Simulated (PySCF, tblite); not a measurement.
# C₆H₁₀FGeN: geometry, infrared bands and NMR shifts

What infrared bands and NMR shifts should C₆H₁₀FGeN (`C=[N][Ge@@H]1[CH2]C=C[C@@H](F)[CH2]1`) show?

Computed with tblite 0.8.0 and PySCF 2.14.0, with density-fitted response routines of our own, on a single molecule in the gas phase. Atoms are numbered from 0 throughout.

## 1. Starting geometry

19 atoms, charge 0, multiplicity 1; geometry from: force field or distance geometry start.

Bonds of the start (Å): C0–N1 1.26, N1–Ge2 1.82, Ge2–C3 1.94, C3–C4 1.48, C4–C5 1.33, C5–C6 1.50, C6–F7 1.40, C6–C8 1.52, C8–Ge2 1.97, C0–H9 1.08, C0–H10 1.08, Ge2–H11 1.54, C3–H12 1.08, C3–H13 1.13, C4–H14 1.09, C5–H15 1.08, C6–H16 1.10, C8–H17 1.11, C8–H18 1.10.

## 2. Relaxing the molecule with GFN2-xTB

What the job is given:

```
{"job": {"kind": "relax", "xc": "GFN2-xTB", "basis": "xTB"}, "charge": 0, "multiplicity": 1}
C      2.858300     0.245800    -0.868000
N      2.341100     0.452600     0.266200
Ge     0.828900    -0.334100     0.917300
C     -0.085400    -1.480500    -0.348300
C     -0.859300    -0.596800    -1.256300
C     -1.631900     0.377800    -0.797000
C     -1.775400     0.656000     0.671800
F     -2.188300    -0.507700     1.334300
C     -0.443000     1.136500     1.220300
H      2.444800    -0.410000    -1.620800
H      3.760700     0.778700    -1.116800
H      1.129600    -1.076700     2.236100
H      0.552500    -2.204500    -0.841600
H     -0.856200    -2.059500     0.244900
H     -0.752900    -0.785900    -2.329400
H     -2.156400     0.981100    -1.516900
H     -2.523400     1.448700     0.842200
H     -0.531600     1.364000     2.303200
H     -0.122000     2.023900     0.651500
```

Launch:

```bash
OMP_NUM_THREADS=1 python probes_run.py task.json out
```

This one command runs all jobs of the session in turn.

**Question.** This job is followed by: GFN2-xTB harmonic vibrations, gas phase; GIAO PBE0/pcSseg-1 NMR shielding, non-relativistic, gas phase. What will the session give for the following? strongest single infrared mode (GFN2-xTB); zero-point energy (GFN2-xTB); 13C shifts against TMS (PBE0/pcSseg-1); 1H shifts against TMS (PBE0/pcSseg-1); 15N shifts against NH3 (PBE0/pcSseg-1); 73Ge shifts against GeMe4 (PBE0/pcSseg-1); 19F shifts against CFCl3 (PBE0/pcSseg-1); surface potential, least and greatest.

**Answer**, as computed:

| quantity | value |
| --- | --- |
| strongest single infrared mode (GFN2-xTB) | 1956 cm⁻¹, 375 km/mol |
| zero-point energy (GFN2-xTB) | 88.8 kcal/mol |
| 13C shifts against TMS (PBE0/pcSseg-1) | 169.3, 141.1, 137.9, 90.8, 23.8, 12.9 ppm |
| 1H shifts against TMS (PBE0/pcSseg-1) | 8.83, 8.71, 6.50, 6.17, 5.59, 5.46, 2.26, 2.11, 2.01, 0.77 ppm |
| 15N shifts against NH3 (PBE0/pcSseg-1) | 439.6 ppm |
| 73Ge shifts against GeMe4 (PBE0/pcSseg-1) | -64 ppm |
| 19F shifts against CFCl3 (PBE0/pcSseg-1) | -182.9 ppm |
| surface potential, least and greatest | -1.60 V and 0.88 V |

**Reading.** Relaxing lowered the energy by 0.242 eV in 104 steps; the close pair that moved most is Ge2–C3, from 1.937 to 2.013 Å. No mode is imaginary among the 51: a minimum at this level. The strongest single mode, at 1956 cm⁻¹, moves mainly H11. GFN2-xTB is a fitted tight-binding method: band positions and strengths are rough. Its intensities can rank the bands wrongly. At PBE0/pcSseg-1: Shielding is most anisotropic at N1 (span 875 ppm, paramagnetic term -504 ppm). By nearest atom (PBE0/pcSseg-1), the HOMO sits on N1 52 %; C3 9 % and the LUMO on C0 35 %; N1 35 %. Spin-orbit coupling is left out, which matters for shieldings and couplings at and beside the heavy atoms.

Wall-clock with 19 atoms in the input: PBE0/pcSseg-1 NMR shielding in PySCF, 3 min, on one thread of Intel Xeon at 2.5 GHz. Time covers all that its run computed. The hosts were shared with other jobs.
